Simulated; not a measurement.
# ZrMnF6: a trial structure relaxed, part 4 of 4

Where does ZrMnF6 go from the start given, KAsF6 type (R-3m, No. 166)?

DFT PBE, scalar-relativistic, plane waves, PAW. Earlier steps stand in the parts before.

## Step 5: The relaxation

Input file input.yaml:

```yaml
crystal:
  lattice:
    - [3.2592327387, 1.881718899, 2.4962042088]
    - [-3.2592327387, 1.881718899, 2.4962042088]
    - [0.0, -3.7634377981, 2.4962042088]
  atoms:
    - { symbol: Zr, position: [0.5, 0.5, 0.5], spin: 0.18 }
    - { symbol: Mn, position: [0.0, 0.0, 0.0], spin: 4.33 }
    - { symbol: F, position: [0.3163193321, 0.3163193321, 0.9122516612] }
    - { symbol: F, position: [0.9122516612, 0.3163193321, 0.3163193321] }
    - { symbol: F, position: [0.3163193321, 0.9122516612, 0.3163193321] }
    - { symbol: F, position: [0.0877483388, 0.6836806679, 0.6836806679] }
    - { symbol: F, position: [0.6836806679, 0.6836806679, 0.0877483388] }
    - { symbol: F, position: [0.6836806679, 0.0877483388, 0.6836806679] }
basis:
  ecutwfc: 420
kpoints:
  mp_grid: { grid: [12, 12, 12] }
hamiltonian:
  xc: pbe
scf:
  occupations: { method: gaussian, width: 0.01 }
output:
  forces: true
  stress: true
  eigenvalues: true
  populations: true
magnetization:
  spin_polarized: true
relax:
  adjacent_minimum: "off"
  f_tol: 0.01
  max_steps: 80
  cell: { stress_tol: 0.05 }
```

Launch:

```
> dft run input.yaml --threads 1 --pin off --max-ram 2560MiB --backend cpu --events-out ev --progress --plain --runs-dir out
```

The log of the run:

```text
Warning: RAYON_NUM_THREADS=1 ignored (pool sized by the plan → 1); use --threads N
Engine: dft, x86_64-unknown-linux-gnu
Pseudopotentials: kind: paw
Pseudopotential: Zr, paw, valence charge 12, recommended cutoff 420 eV (normal), Zr.paw
Pseudopotential: Mn, paw, valence charge 15, recommended cutoff 420 eV (normal), Mn.paw
Pseudopotential: F, paw, valence charge 7, recommended cutoff 420 eV (normal), F.paw
Functional definition: PBE
  parameter kappa = 0.804
  parameter beta = 0.06672455060314922
  exchange = pbe_x(kappa = kappa, mu = beta*pi^2/3)
  correlation = pbe_c(beta = beta)
Crystal: 8 atoms, lattice volume = 91.855 Å³
Basis set: ecut = 420 eV, 1815 PW (Γ), exchange–correlation on 64×64×64 points (8 copies of the dense FFT grid, shifted against one another)
Bands: 45, of which v1, the nominal top of the filled ones, is band 35 counted from 1 (34 counted from 0)
Symmetry: 12 space group operations
Space group: R-3m (ITA 166), of the structure as read, at distance tolerance 4.5e-5 Å
Magnetic group: BNS 166.97 (UNI 1327), of the structure as read, at distance tolerance 4.5e-5 Å
k-points: 189 of 1728
Non-local potential: Zr, projectors of the file, l = 0: 3, l = 1: 2, l = 2: 2, l = 3: 2
Non-local potential: Mn, projectors of the file, l = 0: 3, l = 1: 2, l = 2: 3, l = 3: 1
Non-local potential: F, projectors of the file, l = 0: 2, l = 1: 2, l = 2: 1
PAW form: soft (Blöchl's): semilocal exchange-correlation on the pseudo side does not see the compensation charge
PAW one-centre angular grid: Zr, 590 points (default); XC on 64 Gauss nodes
PAW one-centre angular grid: Mn, 590 points (default); XC on 64 Gauss nodes
PAW one-centre angular grid: F, 110 points (default); XC on 64 Gauss nodes
Initial density: superposition of atomic densities (chi_scale 0.1, normalization cell, long waves kept (reshape's long-wave potential 0.01 eV rms))
Starting moments: Σ|m| = 4.51 μB on 2 of 8 sites
Initial wavefunctions: pseudopotential atomic-orbital guess
Functional: x = pbe(κ = 0.804, μ = 0.2195149727645171), c = pbe(β = 0.06672455060314922)
SCF iter   1: F=—  HF=-12943.749013 eV  |F-HF|=—  |Δ(HF+E_count)|=         —  Δρ=1.34e-1 (↑1.25e-1 ↓1.34e-1)  dr2=6.08e1  dr2_m=3.46e-1  M=4.720 μB ∫|m|=4.720 μB  β_m=0.30  ethr=3.10e-3  ⟨swp⟩=6.0  Hψ=60301  notcnv=0
Mixer restart at iter 1: flushing history
preconditioner: auto → Kerker (q_TF=auto, 2.601 Å⁻¹)  [metal: Δε(μ)=0.001 eV  Ē_g=13.507 eV  σ=0.010 eV  W_gap=0.04  n_scr=26 (ndim 8)  ℏωp=29.8 eV  f_vac=0.000  D(μ)=6.39/eV (n_scr^D=80)]
spin=Collinear: Kerker preconditioning applied to the charge; magnetization (m = ρ↑ − ρ↓) channel mixes plain (no charge-response kernel on spin).
SCF iter   2: F=—  HF=-12938.903014 eV  |F-HF|=—  |Δ(HF+E_count)|=    4.85e0  Δρ=6.04e-2 (↑6.04e-2 ↓2.91e-2)  dr2=9.15e0  dr2_m=4.45e-1  M=5.000 μB ∫|m|=5.000 μB  β_m=0.36  ethr=3.10e-3  ⟨swp⟩=3.4  Hψ=40234  notcnv=0  defer=1124
preconditioner: auto → Resta (q_TF=auto, 2.601 Å⁻¹)  ε∞=5.5  [insulator: Δε(μ)=0.768 eV  Ē_g=14.060 eV  σ=0.010 eV  W_gap=1.00  n_scr=26 (ndim 8)  ℏωp=29.8 eV  f_vac=0.000  D(μ)=0.00/eV (n_scr^D=0)  ε∞_Penn≈5.5]
spin=Collinear: Resta preconditioning applied to the charge; magnetization (m = ρ↑ − ρ↓) channel mixes plain (no charge-response kernel on spin).
SCF iter   3: F=—  HF=-12937.514851 eV  |F-HF|=—  |Δ(HF+E_count)|=    1.39e0  Δρ=2.60e-2 (↑2.60e-2 ↓1.58e-2)  dr2=2.01e0  dr2_m=1.20e-1  M=5.000 μB ∫|m|=5.007 μB  β_m=0.57  ethr=3.10e-3  ⟨swp⟩=2.5  Hψ=35910  notcnv=0  defer=1091
SCF iter   4: F=—  HF=-12937.044170 eV  |F-HF|=—  |Δ(HF+E_count)|=   4.71e-1  Δρ=1.38e-2 (↑1.38e-2 ↓9.23e-3)  dr2=2.46e-1  dr2_m=1.54e-2  M=5.000 μB ∫|m|=5.014 μB  β_m=0.78  ethr=2.92e-3  ⟨swp⟩=2.6  Hψ=30221  notcnv=0  defer=1094
SCF iter   5: F=—  HF=-12937.233807 eV  |F-HF|=—  |Δ(HF+E_count)|=         —  Δρ=6.57e-3 (↑3.50e-3 ↓6.57e-3)  dr2=3.40e-2  dr2_m=1.35e-2  M=5.000 μB ∫|m|=5.016 μB  β_m=0.78  ethr=3.57e-4  ⟨swp⟩=2.7  Hψ=35374  notcnv=0  defer=1091
Mixer restart at iter 5: flushing history
SCF iter   6: F=—  HF=-12937.239379 eV  |F-HF|=—  |Δ(HF+E_count)|=   5.57e-3  Δρ=3.01e-3 (↑3.01e-3 ↓1.97e-3)  dr2=1.10e-2  dr2_m=6.23e-4  M=5.000 μB ∫|m|=5.016 μB  β_m=0.75  ethr=4.92e-5  ⟨swp⟩=2.2  Hψ=30000  notcnv=0  defer=1091
SCF iter   7: F=—  HF=-12937.239019 eV  |F-HF|=—  |Δ(HF+E_count)|=   3.60e-4  Δρ=1.20e-3 (↑9.55e-4 ↓1.20e-3)  dr2=2.15e-3  dr2_m=4.79e-4  M=5.000 μB ∫|m|=5.016 μB  β_m=0.77  ethr=1.60e-5  ⟨swp⟩=2.0  Hψ=30405  notcnv=0  defer=1099
SCF iter   8: F=—  HF=-12937.239303 eV  |F-HF|=—  |Δ(HF+E_count)|=   2.84e-4  Δρ=6.15e-4 (↑2.93e-4 ↓6.15e-4)  dr2=5.87e-4  dr2_m=3.35e-5  M=5.000 μB ∫|m|=5.016 μB  β_m=0.72  ethr=3.12e-6  ⟨swp⟩=3.0  Hψ=32194  notcnv=0  defer=1107
SCF iter   9: F=—  HF=-12937.239369 eV  |F-HF|=—  |Δ(HF+E_count)|=   6.64e-5  Δρ=2.07e-4 (↑2.07e-4 ↓1.17e-4)  dr2=7.27e-5  dr2_m=1.08e-5  M=5.000 μB ∫|m|=5.016 μB  β_m=0.72  ethr=8.51e-7  ⟨swp⟩=2.0  Hψ=27510  notcnv=0  defer=1107
SCF iter  10: F=—  HF=-12937.239390 eV  |F-HF|=—  |Δ(HF+E_count)|=   2.09e-5  Δρ=3.71e-5 (↑3.71e-5 ↓2.88e-5)  dr2=3.78e-6  dr2_m=1.38e-7  M=5.000 μB ∫|m|=5.016 μB  β_m=0.80  ethr=1.05e-7  ⟨swp⟩=2.0  Hψ=27085  notcnv=0  defer=1107
SCF iter  11: F=—  HF=-12937.239395 eV  |F-HF|=—  |Δ(HF+E_count)|=   4.26e-6  Δρ=4.54e-5 (↑4.54e-5 ↓8.10e-6)  dr2=2.32e-6  dr2_m=3.51e-7  M=5.000 μB ∫|m|=5.016 μB  β_m=0.90  ethr=5.48e-9  ⟨swp⟩=2.0  Hψ=27183  notcnv=0  defer=1107
SCF iter  12: F=—  HF=-12937.239395 eV  |F-HF|=—  |Δ(HF+E_count)|=   1.03e-7  Δρ=6.34e-6 (↑6.34e-6 ↓1.58e-6)  dr2=5.19e-8  dr2_m=8.41e-9  M=5.000 μB ∫|m|=5.016 μB  β_m=0.95  ethr=3.37e-9  ⟨swp⟩=2.0  Hψ=24048  notcnv=0  defer=1107
SCF iter  13: F=-12937.239395 eV  HF=-12937.239395 eV  |F-HF|=2.89e-9  |Δ(HF+E_count)|=   1.79e-8  Δρ=1.67e-6 (↑1.67e-6 ↓4.95e-7)  dr2=4.30e-9  dr2_m=5.24e-10  M=5.000 μB ∫|m|=5.016 μB  ethr=7.52e-11  ⟨swp⟩=8.4  Hψ=69206  notcnv=0
SCF 1 converged in 13 iterations: F = -12937.239395 eV  dr2 = 4.30e-9
relax step   1: F+E_penalty+E_count = -12937.23939465 eV  Δ(F+E_penalty+E_count) = +0.000e0 eV  max|allowed force component| = 8.729e-3 eV/Å  Δτ_max = 0.0000 Å  P = -0.020 GPa  Ω = 91.855 Å³  (13 SCF iters, dr2 threshold 1.00e-7 eV, accepted)
Crystal: 8 atoms, lattice volume = 91.804 Å³
Initial density: handed on by an earlier stage of this run
Starting moments: Σ|m| = 4.51 μB on 2 of 8 sites; this step starts from the density that it was given
Initial wavefunctions: those handed on with the density
iter 1 solved again at ethr=1.55e-8 eV; its pass at ethr=3.10e-3 eV (dr2=1.07e-5 eV) is discarded
SCF iter   1: F=—  HF=-12937.239700 eV  |F-HF|=—  |Δ(HF+E_count)|=         —  Δρ=8.83e-5 (↑8.63e-5 ↓8.83e-5)  dr2=1.30e-5  dr2_m=2.40e-7  M=5.000 μB ∫|m|=5.016 μB  β_m=0.65  ethr=1.55e-8  ⟨swp⟩=3.0  Hψ=72130  notcnv=0
preconditioner: auto → Resta (q_TF=auto, 2.601 Å⁻¹)  ε∞=5.0  [insulator: Δε(μ)=0.142 eV  Ē_g=14.952 eV  σ=0.010 eV  W_gap=1.00  n_scr=26 (ndim 8)  ℏωp=29.8 eV  f_vac=0.047  D(μ)=0.00/eV (n_scr^D=0)  ε∞_Penn≈5.0]
spin=Collinear: Resta preconditioning applied to the charge; magnetization (m = ρ↑ − ρ↓) channel mixes plain (no charge-response kernel on spin).
SCF iter   2: F=—  HF=-12937.239699 eV  |F-HF|=—  |Δ(HF+E_count)|=   4.87e-7  Δρ=4.16e-5 (↑4.16e-5 ↓3.56e-5)  dr2=2.41e-6  dr2_m=1.45e-7  M=5.000 μB ∫|m|=5.016 μB  β_m=0.59  ethr=1.55e-8  ⟨swp⟩=2.1  Hψ=25540  notcnv=0
SCF iter   3: F=—  HF=-12937.239699 eV  |F-HF|=—  |Δ(HF+E_count)|=   2.13e-7  Δρ=1.25e-5 (↑1.25e-5 ↓1.17e-5)  dr2=6.45e-7  dr2_m=5.32e-9  M=5.000 μB ∫|m|=5.016 μB  β_m=0.63  ethr=3.49e-9  ⟨swp⟩=2.3  Hψ=27211  notcnv=0
SCF iter   4: F=—  HF=-12937.239699 eV  |F-HF|=—  |Δ(HF+E_count)|=   4.94e-8  Δρ=5.90e-6 (↑5.90e-6 ↓4.09e-6)  dr2=5.86e-8  dr2_m=2.66e-9  M=5.000 μB ∫|m|=5.016 μB  β_m=0.78  ethr=9.34e-10  ⟨swp⟩=2.3  Hψ=26468  notcnv=0
SCF iter   5: F=—  HF=-12937.239699 eV  |F-HF|=—  |Δ(HF+E_count)|=   1.58e-8  Δρ=1.76e-6 (↑1.47e-6 ↓1.76e-6)  dr2=6.04e-9  dr2_m=1.41e-10  M=5.000 μB ∫|m|=5.016 μB  β_m=0.78  ethr=8.50e-11  ⟨swp⟩=2.0  Hψ=28291  notcnv=0
SCF iter   6: F=—  HF=-12937.239699 eV  |F-HF|=—  |Δ(HF+E_count)|=   8.44e-9  Δρ=2.07e-6 (↑2.07e-6 ↓5.02e-7)  dr2=6.41e-9  dr2_m=7.08e-10  M=5.000 μB ∫|m|=5.016 μB  β_m=0.89  ethr=8.75e-12  ⟨swp⟩=2.0  Hψ=24382  notcnv=0
SCF iter   7: F=-12937.239699 eV  HF=-12937.239699 eV  |F-HF|=2.97e-8  |Δ(HF+E_count)|=   9.33e-9  Δρ=4.08e-6 (↑4.08e-6 ↓6.34e-7)  dr2=3.32e-8  dr2_m=2.74e-9  M=5.000 μB ∫|m|=5.016 μB  ethr=8.75e-12  ⟨swp⟩=1.9  Hψ=51273  notcnv=0
SCF 2 converged in 7 iterations: F = -12937.239699 eV  dr2 = 3.32e-8
relax step   2: F+E_penalty+E_count = -12937.23969920 eV  Δ(F+E_penalty+E_count) = -3.046e-4 eV  max|allowed force component| = 9.660e-3 eV/Å  Δτ_max = 0.0009 Å  P = -0.003 GPa  Ω = 91.804 Å³  energy of the carried Pulay correction = +2.443e-4 eV  (7 SCF iters, dr2 threshold 4.85e-8 eV, accepted)
Initial wavefunctions: pseudopotential atomic-orbital guess (no wavefunctions were taken with the density)
iter 1 solved again at ethr=1.68e-7 eV; its pass at ethr=3.10e-3 eV (dr2=1.16e-4 eV) is discarded
SCF iter   1: F=—  HF=-12937.239412 eV  |F-HF|=—  |Δ(HF+E_count)|=         —  Δρ=5.24e-6 (↑5.24e-6 ↓4.92e-6)  dr2=1.80e-8  dr2_m=4.76e-10  M=5.000 μB ∫|m|=5.016 μB  β_m=0.65  ethr=1.68e-7  ⟨swp⟩=3.0  Hψ=104233  notcnv=0
eigensolver tolerance schedule: the retry pair's looser diagonalisation over-reported the residual by 6443.29 of it (diagonalisation noise at 0.54 of the residual, at the tolerance the schedule requests for it); recorded, not acted on — ethr = c·dr2/N_el stays at c = 1.0e-1
preconditioner: auto → Resta (q_TF=auto, 2.601 Å⁻¹)  ε∞=5.0  [insulator: Δε(μ)=0.142 eV  Ē_g=14.953 eV  σ=0.010 eV  W_gap=1.00  n_scr=26 (ndim 8)  ℏωp=29.8 eV  f_vac=0.047  D(μ)=0.00/eV (n_scr^D=0)  ε∞_Penn≈5.0]
spin=Collinear: Resta preconditioning applied to the charge; magnetization (m = ρ↑ − ρ↓) channel mixes plain (no charge-response kernel on spin).
SCF iter   2: F=—  HF=-12937.239413 eV  |F-HF|=—  |Δ(HF+E_count)|=   6.09e-7  Δρ=1.99e-6 (↑1.85e-6 ↓1.99e-6)  dr2=4.82e-9  dr2_m=5.40e-11  M=5.000 μB ∫|m|=5.016 μB  β_m=0.54  ethr=2.60e-11  ⟨swp⟩=3.0  Hψ=41423  notcnv=0
SCF iter   3: F=—  HF=-12937.239413 eV  |F-HF|=—  |Δ(HF+E_count)|=   1.44e-9  Δρ=9.49e-7 (↑9.49e-7 ↓9.25e-7)  dr2=6.89e-10  dr2_m=2.42e-11  M=5.000 μB ∫|m|=5.016 μB  β_m=0.68  ethr=6.98e-12  ⟨swp⟩=2.2  Hψ=23297  notcnv=0
SCF iter   4: F=—  HF=-12937.239413 eV  |F-HF|=—  |Δ(HF+E_count)|=  8.73e-10  Δρ=1.51e-7 (↑1.51e-7 ↓8.31e-8)  dr2=2.57e-11  dr2_m=4.24e-12  M=5.000 μB ∫|m|=5.016 μB  β_m=0.76  ethr=1.00e-12  ⟨swp⟩=2.0  Hψ=28655  notcnv=0
SCF iter   5: F=—  HF=-12937.239413 eV  |F-HF|=—  |Δ(HF+E_count)|=  1.46e-10  Δρ=2.14e-7 (↑2.14e-7 ↓5.56e-8)  dr2=6.77e-11  dr2_m=7.44e-12  M=5.000 μB ∫|m|=5.016 μB  β_m=0.88  ethr=1.00e-12  ⟨swp⟩=1.0  Hψ=17010  notcnv=0
SCF iter   6: F=—  HF=-12937.239413 eV  |F-HF|=—  |Δ(HF+E_count)|=  7.64e-11  Δρ=6.92e-8 (↑6.92e-8 ↓4.24e-8)  dr2=1.80e-11  dr2_m=4.76e-13  M=5.000 μB ∫|m|=5.016 μB  β_m=0.94  ethr=1.00e-12  ⟨swp⟩=1.5  Hψ=17953  notcnv=0
SCF iter   7: F=-12937.239413 eV  HF=-12937.239413 eV  |F-HF|=1.09e-11  |Δ(HF+E_count)|=    0.00e0  Δρ=7.80e-8 (↑7.80e-8 ↓2.89e-8)  dr2=1.27e-11  dr2_m=8.48e-13  M=5.000 μB ∫|m|=5.016 μB  ethr=1.00e-12  ⟨swp⟩=2.0  Hψ=47807  notcnv=0
SCF 3 converged in 7 iterations: F = -12937.239413 eV  dr2 = 1.27e-11
relax step   3: F+E_penalty+E_count = -12937.23941280 eV  Δ(F+E_penalty+E_count) = +2.864e-4 eV  max|allowed force component| = 9.628e-3 eV/Å  Δτ_max = 0.0000 Å  P = -0.008 GPa  Ω = 91.804 Å³  stress off target by 3.33e-2 GPa  SCF on the basis re-selected at this cell (its energy is not comparable with the rows above)  (7 SCF iters)
basis re-selected at this cell: Δ(F+E_penalty+E_count) = +2.864e-4 eV, ΔP = -0.005 GPa vs the last step (what re-selecting the basis moved, of the pressure what is left beyond the Pulay correction that the steps carried, after the strain that the cell walked since its last selection, with what the two solves' SCF thresholds leave and, on support functions, any second-order correction that the steps lacked; it is no measure of the basis error at this ecutwfc). This SCF's stress stands 3.33e-2 GPa from its target on what of the cell is left free (relax.cell.stress_tol is 5.00e-2 GPa) and its largest allowed force component is 9.63e-3 eV/Å (relax.f_tol is 1.00e-2 eV/Å): within both
SCF converged after 7 iterations
Magnetization: 5.0000 μB (37.0000 up, 32.0000 down)
Absolute magnetization: 5.0160 μB (∫|ρ↑−ρ↓|, with the PAW one-centre terms)
Spin contamination: 0.0100 ħ² per cell (⟨S²⟩ above its minimum at these occupations)
Per-site moments (μB) at R_I (Å): [(0.16382944635314323, 0.926525551285089), (3.9380924224870184, 0.8414832297188592), (0.029158153914462418, 0.8414832297188598), (0.02915815391446295, 0.8414832297188601), (0.02915815391446277, 0.8414832297188601), (0.02915815391446267, 0.8414832297188595), (0.02915815391446212, 0.8414832297188592), (0.029158153914462547, 0.8414832297188595)]
Free energy (F): -12937.239413 eV
Harris-Foulkes:  -12937.239413 eV  (|F-HF|=1.09e-11)
Internal energy: -12937.239413 eV  (E = F + TS)
E sigma→0 (E₀):  -12937.239413 eV
Fermi energy:    9.008268 eV
--- Per-component energies (eV) ---
  E_band       = -596.599770
  E_kinetic    = 1863.261861
  E_local      = -6137.053647  (includes V_loc(G=0)·N_el)
  E_nonlocal   = 771.546572
  E_hartree    = 2316.209202
  E_xc         = -749.192791
  E_vxc        = -943.421941  (∫ρ·V_xc dr)
  E_paw        = -5462.613690  (= ΣΔE_a)
  E_vpaw       = -783.363330  (= ΣTr[D̂ρ^β])
  E_aug_tail   = 0.012466  (compensation charges beyond the density's cutoff)
  E_ewald      = -5539.409387
  E_smearing   = -0.000000  (= −TS)
  E_closure    = -0.000000  (closes the sum)
  Σ components = -12937.239413   (vs F -12937.239413, Δ=0.00e0)
--- Forces (eV/Å), atoms counted from 1 ---
  atom   1  Zr     0.00000000    -0.00000000     0.00000000
  atom   2  Mn    -0.00000000     0.00000000     0.00000000
  atom   3  F     -0.00000000    -0.00962802    -0.00133104
  atom   4  F      0.00833811     0.00481401    -0.00133104
  atom   5  F     -0.00833811     0.00481401    -0.00133104
  atom   6  F     -0.00833811    -0.00481401     0.00133104
  atom   7  F      0.00000000     0.00962802     0.00133104
  atom   8  F      0.00833811    -0.00481401     0.00133104
  max |Σ_I F_I| component: 2.60e-18 eV/Å
--- Stress (GPa, compression-positive) ---
        0.004030      -0.000000      -0.000000
       -0.000000       0.004030       0.000000
       -0.000000       0.000000      -0.033283
  P = ⅓ Tr σ = -0.0084 GPa (-0.084 kbar)
--- Band table (eV; the first three rows and the last of 378) ---
  k-point 0 ↑: bands = ["-72.2828", "-43.2682", "-41.0465", "-41.0465", "-41.0434", "-21.2899", "-21.1105", "-21.1105", "-15.8374", "-14.6934", "-14.6934", "-14.5566", "-14.5566", "-14.2743", "0.6880", "1.5907", "1.5907", "2.8868", "2.8868", "2.9120", "2.9333", "3.0544", "3.0544", "3.0781", "3.1561", "3.1561", "4.3431", "4.3431", "4.5363", "5.5312", "5.5312", "6.4339", "6.9944", "7.2432", "7.2432", "8.2340", "8.2340", "10.1339", "10.1599", "10.1599", "11.8080", "11.8080", "12.7372", "17.0356", "18.0391"]
  k-point 1 ↑: bands = ["-72.2828", "-43.2682", "-41.0465", "-41.0465", "-41.0434", "-21.2903", "-21.1135", "-21.1105", "-15.8193", "-14.7155", "-14.6917", "-14.5584", "-14.5527", "-14.2706", "0.7248", "1.6091", "1.6109", "2.7045", "2.7802", "2.8384", "2.8697", "2.9630", "3.0986", "3.1677", "3.3221", "3.3722", "4.3193", "4.3461", "4.4965", "5.4786", "5.5327", "6.4142", "7.0107", "7.2455", "7.2464", "8.2613", "8.2761", "10.0923", "10.1522", "10.1541", "11.7793", "11.7974", "12.8052", "17.0706", "17.9292"]
  k-point 2 ↑: bands = ["-72.2828", "-43.2681", "-41.0465", "-41.0465", "-41.0434", "-21.2918", "-21.1214", "-21.1102", "-15.7670", "-14.7739", "-14.6866", "-14.5635", "-14.5470", "-14.2600", "0.8323", "1.6624", "1.6651", "2.4590", "2.5721", "2.7387", "2.7473", "2.9676", "3.1259", "3.2498", "3.5469", "3.6983", "4.2630", "4.3131", "4.4300", "5.3403", "5.5366", "6.3555", "7.0535", "7.2493", "7.2539", "8.3373", "8.3938", "9.9131", "10.1355", "10.1769", "11.7094", "11.7686", "13.0173", "17.0833", "17.7700"]
  k-point 188 ↓: bands = ["-67.4019", "-43.0862", "-36.2830", "-36.2676", "-36.2676", "-21.0357", "-20.9909", "-20.9909", "-15.1642", "-14.8255", "-14.8255", "-14.5811", "-14.3237", "-14.3237", "0.9710", "1.4659", "2.3826", "2.3826", "2.6321", "2.6321", "2.9131", "3.4175", "3.4175", "3.6298", "3.7048", "3.7048", "4.6716", "4.6716", "4.7381", "5.5667", "5.5667", "6.3283", "9.4078", "9.4078", "9.5280", "11.3399", "11.3399", "11.4584", "12.0960", "12.0960", "12.3722", "12.3722", "17.8835", "18.0029", "18.8346"]
--- Relaxed structure (2 steps of the walk, 2 accepted, 1 SCFs on fresh bases) ---
  F+E_penalty+E_count = -12937.23941280 eV   max|allowed force component| = 9.628e-3 eV/Å   (the final SCF, on the basis selected at the relaxed cell)
  cell:  # Å, volume = 91.8037 Å³
    - [3.2595751770166954, 1.881916605877757, 2.4942938061643996]
    - [-3.2595751770166954, 1.881916605877757, 2.4942938061643996]
    - [-1.1167009849514072e-35, -3.763833211805476, 2.494293806126704]
  atoms:
    - { symbol: Zr, position: [0.5000000000000001, 0.5000000000000001, 0.5000000000000001] }
    - { symbol: Mn, position: [-3.0009191690972438e-22, -3.0009191690972438e-22, 6.001838338285117e-22] }
    - { symbol: F, position: [0.31640011024248993, 0.31640011024248993, 0.9124121011999641] }
    - { symbol: F, position: [0.912412101199964, 0.31640011024249004, 0.31640011024249] }
    - { symbol: F, position: [0.31640011024249004, 0.912412101199964, 0.31640011024249] }
    - { symbol: F, position: [0.0875878988000362, 0.6835998897575102, 0.6835998897575102] }
    - { symbol: F, position: [0.6835998897575103, 0.6835998897575103, 0.08758789880003587] }
    - { symbol: F, position: [0.6835998897575102, 0.0875878988000362, 0.6835998897575102] }
--- Löwdin populations: 8 sites ---
  site symbol       q [e]    m [muB]
     0     Zr     10.1382     0.2983
     1     Mn     13.5629     4.4558
     2      F      7.5118     0.0360
     3      F      7.5118     0.0360
     4      F      7.5118     0.0360
     5      F      7.5118     0.0360
     6      F      7.5118     0.0360
     7      F      7.5118     0.0360
  spilling = 0.003305 (of n_electrons = 69.000000)
```

It took 5 min on 1 thread of Intel Xeon Platinum 8259CL at 2.50GHz (Skylake/Cascade Lake), shared host; peak memory 1.2 GiB.

Relaxation path:

| step | E - E(step 1) (eV/cell) | largest force component (eV/Å) | pressure (GPa) | volume (Å³) |
| --- | --- | --- | --- | --- |
| 1 | 0.0000 | 0.0087 | -0.02 | 91.85 |
| 2 | -0.0003 | 0.0097 | 0.00 | 91.80 |
| 3 | 0.0000 | 0.0096 | -0.01 | 91.80 |

Step 1 is the start. Step 3 repeats the geometry before it on a plane-wave basis chosen anew for that cell, so its energy need not be comparable with the rows above.

Lengths and angles in the start's conventional setting:

|  | before | after | change |
| --- | --- | --- | --- |
| a (Å) | 6.518 | 6.519 | 0.0 % |
| b (Å) | 6.518 | 6.519 | 0.0 % |
| c (Å) | 7.489 | 7.483 | -0.1 % |
| volume (Å³/atom) | 11.48 | 11.48 | -0.1 % |
| shortest distance (Å) | 2.040 | 2.040 | 0.0 % |
| space group (0.01 Å) | R-3m | R-3m | same |

Forces and stress were held to the start's 12 operations: a distortion of lower symmetry was not tested.

Site by site:

```tsv
atom	moment in the atom's sphere (μB)	Löwdin electrons
Zr1	0.16	10.14
Mn2	3.94	13.56
F3	0.03	7.51
F4	0.03	7.51
F5	0.03	7.51
F6	0.03	7.51
F7	0.03	7.51
F8	0.03	7.51
```

The Löwdin counts miss 0.23 of the 69 electrons, which the atomic orbitals do not span, so they are no charges.

## Step 6: Results

The summary covers parts 1 to 4. Changes of volume or cell count from the first structure of part 1.

Formation energies count from the elements, computed with the same settings in runs not shown here.

| quantity | value |
| --- | --- |
| cell (conventional) | a = 6.519 Å, b = 6.519 Å, c = 7.483 Å, α = 90.00°, β = 90.00°, γ = 120.00° |
| space group | R-3m (No. 166) |
| volume | 11.48 Å³/atom |
| gap on the mesh | 0.14 eV |
| formation energy from the elements | -2.623 eV/atom |
| largest moment | 3.94 μB |

In words: The space group stayed R-3m, and from the first guess the volume went from 16.78 to 11.48 Å³/atom. With -2.62 eV/atom it lies under the elements, which doesn't yet make it stable against other compounds of them. With one magnetic atom in the cell only ferromagnetic order fits, and no U was applied, so an antiferromagnetic state was not tested. Without a U such compounds often come out metallic though many are antiferromagnetic insulators.

The gaps are Kohn-Sham values of a semilocal functional, not quasiparticle or optical gaps. Such gaps usually fall short of the measured ones.
